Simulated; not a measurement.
# Re2F: one candidate structure, part 2 of 3

Where does Re2F go from the start given, anti-rutile type (P4_2/mnm, No. 136)?

DFT PBE, scalar-relativistic, plane waves, PAW. The steps go on from the part before.

## (3) Relaxing cell and atoms

The input, input.yaml:

```yaml
crystal:
  lattice:
    - [5.0632938689, 0.0, 0.0]
    - [0.0, 5.0632938689, 0.0]
    - [0.0, 0.0, 3.2612726509]
  atoms:
    - { symbol: Re, position: [0.306, 0.306, 0.0] }
    - { symbol: Re, position: [0.194, 0.806, 0.5] }
    - { symbol: Re, position: [0.694, 0.694, 0.0] }
    - { symbol: Re, position: [0.806, 0.194, 0.5] }
    - { symbol: F, position: [0.0, 0.0, 0.0] }
    - { symbol: F, position: [0.5, 0.5, 0.5] }
basis:
  ecutwfc: 420
kpoints:
  mp_grid: { grid: [8, 8, 12] }
hamiltonian:
  xc: pbe
scf:
  occupations: { method: gaussian, width: 0.1 }
output:
  forces: true
  stress: true
  eigenvalues: true
relax:
  adjacent_minimum: "off"
  f_tol: 0.01
  max_steps: 80
  cell: { stress_tol: 0.05 }
```

Started as:

```sh
$ dft run input.yaml --threads 1 --pin off --max-ram 2560MiB --backend cpu --events-out ev --progress --plain --runs-dir out
```

Output:

```text
Warning: RAYON_NUM_THREADS=1 ignored (pool sized by the plan → 1); use --threads N
Engine: dft, aarch64-unknown-linux-gnu
Pseudopotentials: kind: paw
Pseudopotential: Re, paw, valence charge 15, recommended cutoff 420 eV (normal), Re.paw
Pseudopotential: F, paw, valence charge 7, recommended cutoff 420 eV (normal), F.paw
Functional definition: PBE
  parameter kappa = 0.804
  parameter beta = 0.06672455060314922
  exchange = pbe_x(kappa = kappa, mu = beta*pi^2/3)
  correlation = pbe_c(beta = beta)
Crystal: 6 atoms, lattice volume = 83.609 Å³
Basis set: ecut = 420 eV, 1623 PW (Γ), exchange–correlation on 72×72×48 points (8 copies of the dense FFT grid, shifted against one another)
Bands: 45, of which v1, the nominal top of the filled ones, is band 37 counted from 1 (36 counted from 0)
Symmetry: 16 space group operations
Space group: P42/mnm (ITA 136), of the structure as read, at distance tolerance 4.4e-5 Å
k-points: 105 of 768
Non-local potential: Re, projectors of the file, l = 0: 3, l = 1: 2, l = 2: 2, l = 3: 1
Non-local potential: F, projectors of the file, l = 0: 2, l = 1: 2, l = 2: 1
PAW form: soft (Blöchl's): semilocal exchange-correlation on the pseudo side does not see the compensation charge
PAW one-centre angular grid: Re, 590 points (default); XC on 64 Gauss nodes
PAW one-centre angular grid: F, 110 points (default); XC on 64 Gauss nodes
Initial density: superposition of atomic densities (neutral atoms: chi_scale 0, normalization atom), corrected by the library's trained network
Initial wavefunctions: pseudopotential atomic-orbital guess
Functional: x = pbe(κ = 0.804, μ = 0.2195149727645171), c = pbe(β = 0.06672455060314922)
SCF iter   1: F=—  HF=-45072.493632 eV  |F-HF|=—  |Δ(HF+E_count)|=         —  Δρ=1.20e-2  dr2=3.60e-2  ethr=1.77e-3  ⟨swp⟩=5.1  Hψ=15697  notcnv=0
preconditioner: auto → Kerker (q_TF=auto, 2.673 Å⁻¹)  [metal: Δε(μ)=0.016 eV  Ē_g=6.144 eV  σ=0.100 eV  W_gap=0.09  n_scr=30 (ndim 8)  ℏωp=25.0 eV  f_vac=0.000  D(μ)=6.31/eV (n_scr^D=66)]
SCF iter   2: F=—  HF=-45072.494418 eV  |F-HF|=—  |Δ(HF+E_count)|=   7.86e-4  Δρ=6.56e-3  dr2=1.11e-2  ethr=4.87e-5  ⟨swp⟩=1.9  Hψ=5838  notcnv=0
SCF iter   3: F=—  HF=-45072.496511 eV  |F-HF|=—  |Δ(HF+E_count)|=   2.09e-3  Δρ=7.79e-4  dr2=2.51e-4  ethr=1.50e-5  ⟨swp⟩=2.6  Hψ=7863  notcnv=0
SCF iter   4: F=—  HF=-45072.496559 eV  |F-HF|=—  |Δ(HF+E_count)|=   4.73e-5  Δρ=2.16e-4  dr2=2.16e-5  ethr=3.40e-7  ⟨swp⟩=2.0  Hψ=6335  notcnv=0
SCF iter   5: F=—  HF=-45072.496490 eV  |F-HF|=—  |Δ(HF+E_count)|=   6.89e-5  Δρ=5.15e-5  dr2=1.49e-6  ethr=2.91e-8  ⟨swp⟩=2.0  Hψ=6434  notcnv=0
SCF iter   6: F=-45072.496490 eV  HF=-45072.496490 eV  |F-HF|=2.50e-8  |Δ(HF+E_count)|=   5.73e-8  Δρ=1.05e-5  dr2=8.81e-8  ethr=1.35e-10  ⟨swp⟩=5.9  Hψ=19403  notcnv=0
SCF 1 converged in 6 iterations: F = -45072.496490 eV  dr2 = 8.81e-8
relax step   1: F+E_penalty+E_count = -45072.49648987 eV  Δ(F+E_penalty+E_count) = +0.000e0 eV  max|allowed force component| = 1.425e-1 eV/Å  Δτ_max = 0.0000 Å  P = +4.112 GPa  Ω = 83.609 Å³  (6 SCF iters, dr2 threshold 1.00e-7 eV, accepted)
Crystal: 6 atoms, lattice volume = 85.259 Å³
Basis set: ecut = 420 eV, 1671 PW (Γ), exchange–correlation on 72×72×48 points (8 copies of the dense FFT grid, shifted against one another)
Initial density: handed on by an earlier stage of this run
Initial wavefunctions: those handed on with the density
iter 1 solved again at ethr=3.41e-4 eV; its pass at ethr=3.10e-3 eV (dr2=2.52e-1 eV) is discarded
SCF iter   1: F=—  HF=-45073.049903 eV  |F-HF|=—  |Δ(HF+E_count)|=         —  Δρ=1.76e-2  dr2=2.53e-1  ethr=3.41e-4  ⟨swp⟩=1.0  Hψ=20991  notcnv=0
preconditioner: auto → Kerker (q_TF=auto, 2.665 Å⁻¹)  [metal: Δε(μ)=0.015 eV  Ē_g=6.059 eV  σ=0.100 eV  W_gap=0.08  n_scr=30 (ndim 8)  ℏωp=24.8 eV  f_vac=0.000  D(μ)=7.65/eV (n_scr^D=96)]
SCF iter   2: F=—  HF=-45072.998713 eV  |F-HF|=—  |Δ(HF+E_count)|=   5.12e-2  Δρ=9.04e-3  dr2=8.34e-2  ethr=3.41e-4  ⟨swp⟩=1.1  Hψ=4737  notcnv=0
SCF iter   3: F=—  HF=-45072.972596 eV  |F-HF|=—  |Δ(HF+E_count)|=   2.61e-2  Δρ=1.68e-3  dr2=2.94e-3  ethr=1.13e-4  ⟨swp⟩=2.0  Hψ=5879  notcnv=0
SCF iter   4: F=—  HF=-45072.971914 eV  |F-HF|=—  |Δ(HF+E_count)|=   6.83e-4  Δρ=6.33e-4  dr2=2.00e-4  ethr=3.97e-6  ⟨swp⟩=2.0  Hψ=6780  notcnv=0
SCF iter   5: F=—  HF=-45072.971863 eV  |F-HF|=—  |Δ(HF+E_count)|=   5.05e-5  Δρ=1.20e-4  dr2=1.29e-5  ethr=2.71e-7  ⟨swp⟩=2.0  Hψ=6615  notcnv=0
SCF iter   6: F=-45072.971862 eV  HF=-45072.971862 eV  |F-HF|=1.14e-7  |Δ(HF+E_count)|=   1.22e-6  Δρ=2.17e-5  dr2=4.22e-7  ethr=8.11e-10  ⟨swp⟩=4.3  Hψ=20841  notcnv=0
SCF 2 converged in 6 iterations: F = -45072.971862 eV  dr2 = 4.22e-7
relax step   2: F+E_penalty+E_count = -45072.97186185 eV  Δ(F+E_penalty+E_count) = -4.754e-1 eV  max|allowed force component| = 1.293e-1 eV/Å  Δτ_max = 0.0378 Å  P = +1.651 GPa  Ω = 85.259 Å³  energy of the carried Pulay correction = -3.386e-3 eV  (6 SCF iters, dr2 threshold 6.00e-7 eV, accepted)
Crystal: 6 atoms, lattice volume = 85.447 Å³
Basis set: ecut = 420 eV, 1639 PW (Γ), exchange–correlation on 72×72×48 points (8 copies of the dense FFT grid, shifted against one another)
iter 1 solved again at ethr=2.59e-4 eV; its pass at ethr=3.10e-3 eV (dr2=1.92e-1 eV) is discarded
SCF iter   1: F=—  HF=-45073.708181 eV  |F-HF|=—  |Δ(HF+E_count)|=         —  Δρ=1.47e-2  dr2=1.92e-1  ethr=2.59e-4  ⟨swp⟩=1.0  Hψ=21498  notcnv=0
preconditioner: auto → Kerker (q_TF=auto, 2.664 Å⁻¹)  [metal: Δε(μ)=0.001 eV  Ē_g=6.031 eV  σ=0.100 eV  W_gap=0.01  n_scr=30 (ndim 8)  ℏωp=24.8 eV  f_vac=0.000  D(μ)=9.17/eV (n_scr^D=120)]
SCF iter   2: F=—  HF=-45073.669602 eV  |F-HF|=—  |Δ(HF+E_count)|=   3.86e-2  Δρ=7.99e-3  dr2=6.62e-2  ethr=2.59e-4  ⟨swp⟩=1.0  Hψ=4730  notcnv=0
SCF iter   3: F=—  HF=-45073.648744 eV  |F-HF|=—  |Δ(HF+E_count)|=   2.09e-2  Δρ=1.49e-3  dr2=2.10e-3  ethr=8.94e-5  ⟨swp⟩=2.0  Hψ=6334  notcnv=0
SCF iter   4: F=—  HF=-45073.648318 eV  |F-HF|=—  |Δ(HF+E_count)|=   4.25e-4  Δρ=5.45e-4  dr2=1.41e-4  ethr=2.83e-6  ⟨swp⟩=2.0  Hψ=6675  notcnv=0
SCF iter   5: F=—  HF=-45073.648540 eV  |F-HF|=—  |Δ(HF+E_count)|=   2.21e-4  Δρ=9.44e-5  dr2=8.08e-6  ethr=1.90e-7  ⟨swp⟩=2.3  Hψ=6600  notcnv=0
SCF iter   6: F=-45073.648539 eV  HF=-45073.648539 eV  |F-HF|=7.90e-8  |Δ(HF+E_count)|=   5.57e-7  Δρ=1.82e-5  dr2=2.91e-7  ethr=8.11e-10  ⟨swp⟩=3.8  Hψ=19775  notcnv=0
SCF 3 converged in 6 iterations: F = -45073.648539 eV  dr2 = 2.91e-7
relax step   3: F+E_penalty+E_count = -45073.64853917 eV  Δ(F+E_penalty+E_count) = -6.767e-1 eV  max|allowed force component| = 2.430e-1 eV/Å  Δτ_max = 0.0331 Å  P = +2.812 GPa  Ω = 85.447 Å³  energy of the carried Pulay correction = -3.768e-3 eV  (6 SCF iters, dr2 threshold 6.00e-7 eV, accepted)
[... from here on, the SCF cycles and remarks between the steps are left out ...]
relax step   4: F+E_penalty+E_count = -45074.43798681 eV  Δ(F+E_penalty+E_count) = -7.894e-1 eV  max|allowed force component| = 3.562e-1 eV/Å  Δτ_max = 0.0309 Å  P = +3.099 GPa  Ω = 85.730 Å³  energy of the carried Pulay correction = -4.340e-3 eV  (6 SCF iters, dr2 threshold 6.00e-7 eV, accepted)
relax step   5: F+E_penalty+E_count = -45075.09278348 eV  Δ(F+E_penalty+E_count) = -6.548e-1 eV  max|allowed force component| = 3.477e-1 eV/Å  Δτ_max = 0.0247 Å  P = +2.381 GPa  Ω = 86.285 Å³  energy of the carried Pulay correction = -5.458e-3 eV  (6 SCF iters, dr2 threshold 6.00e-7 eV, accepted)
relax step   6: F+E_penalty+E_count = -45075.30090655 eV  Δ(F+E_penalty+E_count) = -2.081e-1 eV  max|allowed force component| = 7.633e-1 eV/Å  Δτ_max = 0.0396 Å  P = +4.809 GPa  Ω = 86.560 Å³  energy of the carried Pulay correction = -6.008e-3 eV  (6 SCF iters, dr2 threshold 6.00e-7 eV, accepted)
relax step   7: F+E_penalty+E_count = -45075.33573586 eV  Δ(F+E_penalty+E_count) = -3.483e-2 eV  max|allowed force component| = 1.035e-1 eV/Å  Δτ_max = 0.0212 Å  P = -3.801 GPa  Ω = 88.752 Å³  energy of the carried Pulay correction = -1.034e-2 eV  (6 SCF iters, dr2 threshold 6.00e-7 eV, accepted)
relax step   8: F+E_penalty+E_count = -45075.35606190 eV  Δ(F+E_penalty+E_count) = -2.033e-2 eV  max|allowed force component| = 2.159e-2 eV/Å  Δτ_max = 0.0022 Å  P = +0.031 GPa  Ω = 87.315 Å³  energy of the carried Pulay correction = -7.514e-3 eV  (6 SCF iters, dr2 threshold 6.00e-7 eV, accepted)
relax step   9: F+E_penalty+E_count = -45075.35615474 eV  Δ(F+E_penalty+E_count) = -9.284e-5 eV  max|allowed force component| = 7.863e-4 eV/Å  Δτ_max = 0.0010 Å  P = +0.001 GPa  Ω = 87.294 Å³  energy of the carried Pulay correction = -7.473e-3 eV  (6 SCF iters, dr2 threshold 2.91e-8 eV, accepted)
relax step  10: F+E_penalty+E_count = -45075.76906868 eV  Δ(F+E_penalty+E_count) = -4.129e-1 eV  max|allowed force component| = 9.134e-3 eV/Å  Δτ_max = 0.0000 Å  P = +5.262 GPa  Ω = 87.294 Å³  stress off target by 1.43e1 GPa  SCF on the basis re-selected at this cell (its energy is not comparable with the rows above)  (8 SCF iters)
relax step  11: F+E_penalty+E_count = -45075.95586698 eV  Δ(F+E_penalty+E_count) = -1.868e-1 eV  max|allowed force component| = 3.441e-2 eV/Å  Δτ_max = 0.0006 Å  P = +2.954 GPa  Ω = 89.166 Å³  energy of the carried Pulay correction = -2.990e-3 eV  (6 SCF iters, dr2 threshold 6.00e-7 eV, accepted)
relax step  12: F+E_penalty+E_count = -45075.97697080 eV  Δ(F+E_penalty+E_count) = -2.110e-2 eV  max|allowed force component| = 3.929e-2 eV/Å  Δτ_max = 0.0008 Å  P = +0.140 GPa  Ω = 91.195 Å³  energy of the carried Pulay correction = -6.469e-3 eV  (6 SCF iters, dr2 threshold 6.00e-7 eV, accepted)
relax step  13: F+E_penalty+E_count = -45075.98062907 eV  Δ(F+E_penalty+E_count) = -3.658e-3 eV  max|allowed force component| = 1.149e-2 eV/Å  Δτ_max = 0.0034 Å  P = -0.222 GPa  Ω = 91.151 Å³  energy of the carried Pulay correction = -6.602e-3 eV  (6 SCF iters, dr2 threshold 6.00e-7 eV, accepted)
relax step  14: F+E_penalty+E_count = -45075.98090293 eV  Δ(F+E_penalty+E_count) = -2.739e-4 eV  max|allowed force component| = 1.900e-3 eV/Å  Δτ_max = 0.0000 Å  P = +0.015 GPa  Ω = 91.077 Å³  energy of the carried Pulay correction = -6.433e-3 eV  (6 SCF iters, dr2 threshold 2.57e-7 eV, accepted)
relax step  15: F+E_penalty+E_count = -45075.99520353 eV  Δ(F+E_penalty+E_count) = -1.430e-2 eV  max|allowed force component| = 2.926e-3 eV/Å  Δτ_max = 0.0000 Å  P = +0.281 GPa  Ω = 91.077 Å³  stress off target by 6.13e-1 GPa  SCF on the basis re-selected at this cell (its energy is not comparable with the rows above)  (6 SCF iters)
relax step  16: F+E_penalty+E_count = -45075.99537300 eV  Δ(F+E_penalty+E_count) = -1.695e-4 eV  max|allowed force component| = 9.697e-4 eV/Å  Δτ_max = 0.0001 Å  P = +0.034 GPa  Ω = 91.298 Å³  energy of the carried Pulay correction = -4.020e-4 eV  (6 SCF iters, dr2 threshold 6.00e-7 eV, accepted)
relax step  17: F+E_penalty+E_count = -45075.99532180 eV  Δ(F+E_penalty+E_count) = +5.121e-5 eV  max|allowed force component| = 8.618e-4 eV/Å  Δτ_max = 0.0001 Å  P = +0.007 GPa  Ω = 91.330 Å³  energy of the carried Pulay correction = -4.611e-4 eV  (6 SCF iters, dr2 threshold 1.24e-8 eV, accepted)
iter 1 solved again at ethr=1.45e-7 eV; its pass at ethr=3.10e-3 eV (dr2=1.07e-4 eV) is discarded
SCF iter   1: F=—  HF=-45075.995769 eV  |F-HF|=—  |Δ(HF+E_count)|=         —  Δρ=3.53e-5  dr2=8.49e-8  ethr=1.45e-7  ⟨swp⟩=3.0  Hψ=26903  notcnv=0
preconditioner: auto → Kerker (q_TF=auto, 2.634 Å⁻¹)  [metal: Δε(μ)=0.007 eV  Ē_g=5.597 eV  σ=0.100 eV  W_gap=0.04  n_scr=26 (ndim 8)  ℏωp=24.0 eV  f_vac=0.000  D(μ)=7.92/eV (n_scr^D=84)]
SCF iter   2: F=—  HF=-45075.995812 eV  |F-HF|=—  |Δ(HF+E_count)|=   4.30e-5  Δρ=1.81e-5  dr2=2.04e-8  ethr=1.15e-10  ⟨swp⟩=2.7  Hψ=8688  notcnv=0
SCF iter   3: F=—  HF=-45075.995813 eV  |F-HF|=—  |Δ(HF+E_count)|=   6.12e-7  Δρ=2.14e-6  dr2=5.93e-10  ethr=2.76e-11  ⟨swp⟩=2.0  Hψ=5571  notcnv=0
iter 4 did not close the SCF: its close was put off for the readings that it lacked (scf_convergence_deferred on its scf_iter line)
SCF iter   4: F=-45075.995813 eV  HF=-45075.995813 eV  |F-HF|=1.46e-11  |Δ(HF+E_count)|=   7.29e-9  Δρ=2.71e-7  dr2=1.97e-11  ethr=1.00e-12  ⟨swp⟩=2.3  Hψ=6186  notcnv=0
iter 5 did not close the SCF: its close was put off for the readings that it lacked (scf_convergence_deferred on its scf_iter line)
SCF iter   5: F=-45075.995813 eV  HF=-45075.995813 eV  |F-HF|=2.91e-11  |Δ(HF+E_count)|=  1.46e-11  Δρ=7.35e-8  dr2=3.25e-12  ethr=1.00e-12  ⟨swp⟩=1.0  Hψ=4725  notcnv=0
iter 6 did not close the SCF: its close was put off for the readings that it lacked (scf_convergence_deferred on its scf_iter line)
SCF iter   6: F=-45075.995813 eV  HF=-45075.995813 eV  |F-HF|=1.46e-11  |Δ(HF+E_count)|=  7.28e-12  Δρ=1.39e-8  dr2=1.75e-13  ethr=1.00e-12  ⟨swp⟩=1.0  Hψ=4725  notcnv=0
iter 7 did not close the SCF: its close was put off for the readings that it lacked (scf_convergence_deferred on its scf_iter line)
SCF iter   7: F=-45075.995813 eV  HF=-45075.995813 eV  |F-HF|=2.18e-11  |Δ(HF+E_count)|=  2.18e-11  Δρ=3.95e-9  dr2=1.24e-14  ethr=1.00e-12  ⟨swp⟩=1.0  Hψ=4725  notcnv=0
SCF iter   8: F=-45075.995813 eV  HF=-45075.995813 eV  |F-HF|=1.46e-11  |Δ(HF+E_count)|=    0.00e0  Δρ=2.12e-9  dr2=1.55e-15  ethr=1.00e-12  ⟨swp⟩=1.4  Hψ=9922  notcnv=0
SCF 18 converged in 8 iterations: F = -45075.995813 eV  dr2 = 1.55e-15
relax step  18: F+E_penalty+E_count = -45075.99581278 eV  Δ(F+E_penalty+E_count) = -4.910e-4 eV  max|allowed force component| = 8.836e-4 eV/Å  Δτ_max = 0.0000 Å  P = +0.007 GPa  Ω = 91.330 Å³  stress off target by 9.44e-3 GPa  SCF on the basis re-selected at this cell (its energy is not comparable with the rows above)  (8 SCF iters)
basis re-selected at this cell: Δ(F+E_penalty+E_count) = -4.910e-4 eV, ΔP = +0.001 GPa vs the last step (what re-selecting the basis moved, of the pressure what is left beyond the Pulay correction that the steps carried, after the strain that the cell walked since its last selection, with what the two solves' SCF thresholds leave and, on support functions, any second-order correction that the steps lacked; it is no measure of the basis error at this ecutwfc). This SCF's stress stands 9.44e-3 GPa from its target on what of the cell is left free (relax.cell.stress_tol is 5.00e-2 GPa) and its largest allowed force component is 8.84e-4 eV/Å (relax.f_tol is 1.00e-2 eV/Å): within both
SCF converged after 8 iterations
Free energy (F): -45075.995813 eV
Harris-Foulkes:  -45075.995813 eV  (|F-HF|=1.46e-11)
Internal energy: -45075.956227 eV  (E = F + TS)
E sigma→0 (E₀):  -45075.976020 eV
Entropy (-TS):   -0.039586 eV (-6.598 meV/atom)
Fermi energy:    16.688110 eV
--- Per-component energies (eV) ---
  E_band       = -688.759621
  E_kinetic    = 2560.736532
  E_local      = -5273.989564  (includes V_loc(G=0)·N_el)
  E_nonlocal   = 357.171951
  E_hartree    = 1888.268391
  E_xc         = -1760.408167
  E_vxc        = -1401.723259  (∫ρ·V_xc dr)
  E_paw        = -35040.068705  (= ΣΔE_a)
  E_vpaw       = -707.495847  (= ΣTr[D̂ρ^β])
  E_aug_tail   = 0.003785  (compensation charges beyond the density's cutoff)
  E_ewald      = -7807.670450
  E_smearing   = -0.039586  (= −TS)
  E_closure    = 0.000000  (closes the sum)
  Σ components = -45075.995813   (vs F -45075.995813, Δ=0.00e0)
--- Forces (eV/Å), atoms counted from 1 ---
  atom   1  Re    -0.00088363    -0.00088363     0.00000000
  atom   2  Re     0.00088363    -0.00088363     0.00000000
  atom   3  Re     0.00088363     0.00088363     0.00000000
  atom   4  Re    -0.00088363     0.00088363     0.00000000
  atom   5  F     -0.00000000    -0.00000000     0.00000000
  atom   6  F      0.00000000     0.00000000     0.00000000
  max |Σ_I F_I| component: 1.78e-17 eV/Å
--- Stress (GPa, compression-positive) ---
        0.006459       0.000000       0.000000
        0.000000       0.006459       0.000000
        0.000000       0.000000       0.009441
  P = ⅓ Tr σ = 0.0075 GPa (0.075 kbar)
--- Band table (eV; the first three rows and the last of 105) ---
  k-point 0: bands = ["-63.7442", "-63.7285", "-63.5362", "-63.5362", "-26.5833", "-26.4498", "-25.7583", "-25.5694", "-25.5159", "-25.5159", "-25.4321", "-25.4321", "-25.4087", "-25.2948", "-24.7947", "-24.7947", "-9.5910", "-9.4075", "7.3955", "7.8361", "7.8361", "8.4840", "8.5240", "8.5240", "10.3522", "13.1760", "13.6947", "13.8313", "13.9892", "13.9892", "14.2128", "14.7052", "14.7052", "15.2679", "15.4518", "15.6643", "16.2756", "17.4685", "17.6629", "17.6629", "18.4201", "18.9918", "18.9918", "19.3311", "19.3311"]
  k-point 1: bands = ["-63.7439", "-63.7288", "-63.5362", "-63.5362", "-26.5811", "-26.4521", "-25.7556", "-25.5731", "-25.5162", "-25.5162", "-25.4318", "-25.4318", "-25.4067", "-25.2968", "-24.7950", "-24.7950", "-9.5848", "-9.4077", "7.3818", "7.8409", "7.8409", "8.4556", "8.5438", "8.5438", "10.4698", "13.1651", "13.6908", "13.8386", "13.9339", "13.9339", "14.1998", "14.7917", "14.7917", "15.0892", "15.3830", "15.5481", "16.4351", "17.5027", "17.6183", "17.6183", "18.4569", "18.9210", "18.9210", "19.2876", "19.2876"]
  k-point 2: bands = ["-63.7431", "-63.7295", "-63.5362", "-63.5362", "-26.5746", "-26.4589", "-25.7473", "-25.5838", "-25.5169", "-25.5169", "-25.4309", "-25.4309", "-25.4010", "-25.3025", "-24.7957", "-24.7957", "-9.5672", "-9.4087", "7.3588", "7.8518", "7.8518", "8.3728", "8.6025", "8.6025", "10.7968", "13.1158", "13.6784", "13.8244", "13.8244", "13.8630", "14.1382", "14.7468", "14.9872", "14.9872", "15.2023", "15.3446", "16.7264", "17.4946", "17.4946", "17.6009", "18.5341", "18.7176", "18.7176", "19.1878", "19.1878"]
  k-point 104: bands = ["-63.7345", "-63.7345", "-63.5380", "-63.5380", "-26.5264", "-26.5264", "-25.6552", "-25.6552", "-25.6129", "-25.6129", "-25.3988", "-25.3988", "-25.2928", "-25.2928", "-24.7996", "-24.7996", "-9.4474", "-9.4474", "7.7177", "7.7177", "7.7666", "7.7666", "9.0655", "9.0655", "12.7950", "12.7950", "13.6748", "13.6748", "13.7773", "13.7773", "14.0074", "14.0074", "15.7235", "15.7235", "15.8935", "15.8935", "16.2645", "16.2645", "16.3094", "16.3094", "18.7994", "18.7994", "18.9111", "18.9111", "18.9572"]
--- Relaxed structure (15 steps of the walk, 15 accepted, 3 SCFs on fresh bases) ---
  F+E_penalty+E_count = -45075.99581278 eV   max|allowed force component| = 8.836e-4 eV/Å   (the final SCF, on the basis selected at the relaxed cell)
  cell:  # Å, volume = 91.3301 Å³
    - [4.58531431744107, 1.477434978541842e-33, 0.0]
    - [1.477434978541842e-33, 4.58531431744107, 0.0]
    - [0.0, 0.0, 4.343859773294857]
  atoms:
    - { symbol: Re, position: [0.3260915715155538, 0.32609157151555374, 0.0] }
    - { symbol: Re, position: [0.17390842848444624, 0.8260915715155541, 0.49999999999999994] }
    - { symbol: Re, position: [0.6739084284844461, 0.6739084284844462, 0.0] }
    - { symbol: Re, position: [0.8260915715155541, 0.17390842848444624, 0.49999999999999994] }
    - { symbol: F, position: [-4.9294467512013433e-20, -5.866264685818775e-20, 0.0] }
    - { symbol: F, position: [0.5, 0.5, 0.49999999999999994] }
```

Run time: 7.2 min. Hardware: 1 thread of Arm Neoverse V1, shared host; peak memory 0.56 GiB.

Step by step:

| step | E - E(step 1) (eV/cell) | largest force component (eV/Å) | pressure (GPa) | volume (Å³) |
| --- | --- | --- | --- | --- |
| 1 | 0.0000 | 0.1425 | 4.11 | 83.61 |
| 2 | -0.4754 | 0.1293 | 1.65 | 85.26 |
| 3 | -1.1520 | 0.2430 | 2.81 | 85.45 |
| 4 | -1.9415 | 0.3562 | 3.10 | 85.73 |
| 5 | -2.5963 | 0.3477 | 2.38 | 86.29 |
| 6 | -2.8044 | 0.7633 | 4.81 | 86.56 |
| 7 | -2.8392 | 0.1035 | -3.80 | 88.75 |
| 8 | -2.8596 | 0.0216 | 0.03 | 87.32 |
| 9 | -2.8597 | 0.0008 | 0.00 | 87.29 |
| 10 | -3.2726 | 0.0091 | 5.26 | 87.29 |
| 11 | -3.4594 | 0.0344 | 2.95 | 89.17 |
| 12 | -3.4805 | 0.0393 | 0.14 | 91.19 |
| 13 | -3.4841 | 0.0115 | -0.22 | 91.15 |
| 14 | -3.4844 | 0.0019 | 0.01 | 91.08 |
| 15 | -3.4987 | 0.0029 | 0.28 | 91.08 |
| 16 | -3.4989 | 0.0010 | 0.03 | 91.30 |
| 17 | -3.4988 | 0.0009 | 0.01 | 91.33 |
| 18 | -3.4993 | 0.0009 | 0.01 | 91.33 |

Step 1 is the start. Steps 10, 15, 18 each repeat the geometry before them on a plane-wave basis chosen anew, so the energy can jump there without any move.

|  | before | after | change |
| --- | --- | --- | --- |
| a (Å) | 5.063 | 4.585 | -9.4 % |
| b (Å) | 5.063 | 4.585 | -9.4 % |
| c (Å) | 3.261 | 4.344 | +33.2 % |
| volume (Å³/atom) | 13.93 | 15.22 | +9.2 % |
| shortest distance (Å) | 2.142 | 2.115 | -1.3 % |
| space group (0.01 Å) | P4_2/mnm | P4_2/mnm | same |

Forces and stress were held to the start's 16 operations: a distortion of lower symmetry was not tested.

(Part 2 of 3 ends here.)
